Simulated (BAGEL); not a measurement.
# Be2S2 ((BeS)2 ring) at RI-MP2/aug-cc-pVDZ (density fitting with svp-jkfit, cc-pvdz-ri for correlation)

Aim: the energy difference between two shapes of Be2S2 ((BeS)2 ring) at RI-MP2/aug-cc-pVDZ (density fitting with svp-jkfit, cc-pvdz-ri for correlation), from 2 runs. 

Program for the calculation: BAGEL 1.2.2.

9 further runs of the same task are left out: 2 that didn't finish, 7 set aside as unsound or not needed.

### Step 1. The system as given

The species is Be2S2 (4 atoms), meant as a singlet with charge 0. Geometry: a GFN2-xTB relaxation, a rough one for these elements and not checked as a minimum.

Bond lengths: Be1–S2 1.971 Å, S2–Be3 1.976 Å, Be1–S4 1.975 Å, Be3–S4 1.972 Å. Angles: Be1–S2–Be3 60.4°, S2–Be1–S4 119.6°, S2–Be3–S4 119.6°, Be1–S4–Be3 60.4°.

### Step 2. Energy and forces at RI-MP2/aug-cc-pVDZ (density fitting with svp-jkfit, cc-pvdz-ri for correlation)

calc.json

```json
{ "bagel": [

{
  "title": "molecule",
  "basis": "aug-cc-pvdz.json",
  "df_basis": "svp-jkfit",
  "angstrom": true,
  "geometry": [
    { "atom": "Be", "xyz": [   -0.163610,    0.458440,   -0.865020 ] },
    { "atom": "S", "xyz": [    1.547970,    0.711670,    0.078920 ] },
    { "atom": "Be", "xyz": [    0.163550,   -0.458440,    0.865820 ] },
    { "atom": "S", "xyz": [   -1.547910,   -0.711670,   -0.079720 ] }
  ]
},
{
  "title": "force",
  "method": [
    {
      "title": "mp2",
      "charge": 0,
      "ncore": 10,
      "aux_basis": "cc-pvdz-ri"
    }
  ]
}

]}
```

The basis set aug-cc-pVDZ is read from a file made from the Basis Set Exchange's data (not shown).

Command:

```console
BAGEL_NUM_THREADS=1 BAGEL calc.json > calc.out
```

The log of the run:

```text
* using 1 threads per process

  ===============================================================
  ===============================================================

  *** Geometry ***

  { "atom" : "Be", "xyz" : [     -0.309178,      0.866326,     -1.634651 ] },
  { "atom" : "S", "xyz" : [      2.925239,      1.344861,      0.149137 ] },
  { "atom" : "Be", "xyz" : [      0.309065,     -0.866326,      1.636163 ] },
  { "atom" : "S", "xyz" : [     -2.925126,     -1.344861,     -0.150649 ] },

  Number of auxiliary basis functions:      358

  Since a DF basis is specified, we compute 2- and 3-index integrals:
    o Being stored without compression. Storage requirement is 0.029 GB

  Number of basis functions:      100
  Number of electrons      :       40

    * METHOD: MOLECULE                             0.12

  The gradients will be computed analytically.

  *** RHF ***

  === Nuclear Repulsion ===
   112.6218467434

      * DIIS with orbital gradients will be used.

  === RHF iteration (aug-cc-pvdz.json) ===
      0       -824.36150003          0.01148882           0.04
      1       -824.45825041          0.00614259           0.04
      2       -824.47824227          0.00147673           0.04
      3       -824.48029028          0.00020411           0.04
      4       -824.48033723          0.00006513           0.04
      5       -824.48034249          0.00001607           0.04
      6       -824.48034282          0.00000506           0.04
      7       -824.48034286          0.00000102           0.04
      8       -824.48034286          0.00000038           0.04
      9       -824.48034286          0.00000011           0.04
     10       -824.48034286          0.00000002           0.04
     11       -824.48034286          0.00000001           0.04
    * SCF iteration converged.

    * Permanent dipole moment:
           (    0.000011,     0.000399,    -0.002154) a.u.

  === DF-MP2 calculation ===

    * freezing 10 orbitals
  Number of auxiliary basis functions:      264

  Since a DF basis is specified, we compute 2- and 3-index integrals:
    o Being stored without compression. Storage requirement is 0.021 GB

  Number of basis functions:      100
  Number of electrons      :       40

      MP2 correlation energy:   -0.3484787037

    * Permanent dipole moment: MP2 unrelaxed
           (    0.000008,     0.000392,    -0.002080) a.u.

  === Z-vector iteration ===

      0     0.00021986858980           0.01
      1     0.00006182366230           0.01
      2     0.00001663868833           0.01
      3     0.00000518130542           0.01
      4     0.00000121262386           0.01
      5     0.00000020089182           0.01
      6     0.00000003371502           0.01
      7     0.00000000507056           0.01

    * Permanent dipole moment: MP2 relaxed
           (   -0.000011,     0.000394,    -0.001881) a.u.

  * Nuclear energy gradient

    o Atom   0
        x         -0.0006351183
        y          0.0033926742
        z         -0.0059068020
    o Atom   1
        x          0.0130096696
        y          0.0061820736
        z          0.0003007101
    o Atom   2
        x          0.0006409352
        y         -0.0034468286
        z          0.0060851365
    o Atom   3
        x         -0.0130154865
        y         -0.0061279192
        z         -0.0004790446

    * METHOD: FORCE                                2.59

  ===============================================================
```

It took 2.9 s on 1 thread of Arm Neoverse V2, shared host.

### Step 3. The distorted shape, same level

job.json

```json
{ "bagel": [

{
  "title": "molecule",
  "basis": "aug-cc-pvdz.json",
  "df_basis": "svp-jkfit",
  "angstrom": true,
  "geometry": [
    { "atom": "Be", "xyz": [      -0.127226,       0.461931,      -0.844335 ] },
    { "atom": "S", "xyz": [       1.570586,       0.767910,       0.050164 ] },
    { "atom": "Be", "xyz": [       0.124166,      -0.460163,       0.851430 ] },
    { "atom": "S", "xyz": [      -1.524216,      -0.679427,      -0.088094 ] }
  ]
},

{
  "title": "force",
  "method": [
    {
      "title": "mp2",
      "ncore": 10,
      "aux_basis": "cc-pvdz-ri"
    }
  ]
}

]}
```

The basis set aug-cc-pVDZ is read from a file made from the Basis Set Exchange's data (not shown).

Command:

```console
BAGEL_NUM_THREADS=1 BAGEL job.json > job.out
```

The log of the run:

```text
* using 1 threads per process

  ===============================================================
  ===============================================================

  *** Geometry ***

  { "atom" : "Be", "xyz" : [     -0.240422,      0.872923,     -1.595562 ] },
  { "atom" : "S", "xyz" : [      2.967977,      1.451140,      0.094796 ] },
  { "atom" : "Be", "xyz" : [      0.234640,     -0.869582,      1.608970 ] },
  { "atom" : "S", "xyz" : [     -2.880351,     -1.283931,     -0.166474 ] },

  Number of auxiliary basis functions:      358

  Since a DF basis is specified, we compute 2- and 3-index integrals:
    o Being stored without compression. Storage requirement is 0.029 GB

  Number of basis functions:      100
  Number of electrons      :       40

    * METHOD: MOLECULE                             0.12

  The gradients will be computed analytically.

  *** RHF ***

  === Nuclear Repulsion ===
   112.8854569878

      * DIIS with orbital gradients will be used.

  === RHF iteration (aug-cc-pvdz.json) ===
      0       -824.35879102          0.01159024           0.04
      1       -824.45518388          0.00625955           0.04
      2       -824.47572580          0.00149056           0.04
[... 10 lines of this table left out ...]
     13       -824.47785494          0.00000000           0.04
    * SCF iteration converged.

    * Permanent dipole moment:
           (    0.134638,     0.141227,    -0.071340) a.u.

  === DF-MP2 calculation ===

    * freezing 10 orbitals
  Number of auxiliary basis functions:      264

  Since a DF basis is specified, we compute 2- and 3-index integrals:
    o Being stored without compression. Storage requirement is 0.021 GB

  Number of basis functions:      100
  Number of electrons      :       40

      MP2 correlation energy:   -0.3488133421

    * Permanent dipole moment: MP2 unrelaxed
           (    0.130559,     0.136599,    -0.069298) a.u.

  === Z-vector iteration ===

      0     0.00022161823606           0.01
      1     0.00006174883399           0.01
      2     0.00001671338167           0.01
[... 5 lines of this table left out ...]
      8     0.00000000685567           0.01

    * Permanent dipole moment: MP2 relaxed
           (    0.116221,     0.122396,    -0.064902) a.u.

  * Nuclear energy gradient

    o Atom   0
        x         -0.0019923473
        y         -0.0045707372
        z          0.0044773288
    o Atom   1
        x          0.0207447894
        y          0.0151168495
        z         -0.0062976593
    o Atom   2
        x         -0.0202075099
        y         -0.0103607288
        z         -0.0008343903
    o Atom   3
        x          0.0014550677
        y         -0.0001853835
        z          0.0026547208

    * METHOD: FORCE                                2.68

  ===============================================================
```

Wall time 3 s (1 thread of Arm Neoverse V2, shared host).

### Step 4. Outcome

Level: RI-MP2/aug-cc-pVDZ (density fitting with svp-jkfit, cc-pvdz-ri for correlation), 10 core orbitals frozen.

```
                                                                quantity          value
                                               first shape: total energy  -824.82882 Eh
    first shape: dipole moment (of the density that the program reports)         0.00 D
               first shape: correlation energy (10 core orbitals frozen)     -348.5 mEh
                                   first shape: largest force on an atom     0.741 eV/Å
                                           distorted shape: total energy  -824.82667 Eh
distorted shape: dipole moment (of the density that the program reports)         0.46 D
           distorted shape: correlation energy (10 core orbitals frozen)     -348.8 mEh
                               distorted shape: largest force on an atom     1.359 eV/Å
                                  energy change with the atoms displaced       0.059 eV
```

**Reading.** With the atoms displaced the energy rises by 0.06 eV (1.4 kcal/mol). The first shape isn't relaxed at this level, so the change isn't measured from a minimum. The largest force (first shape) is 0.74 eV/Å: the shape isn't a stationary point for this species at this level.
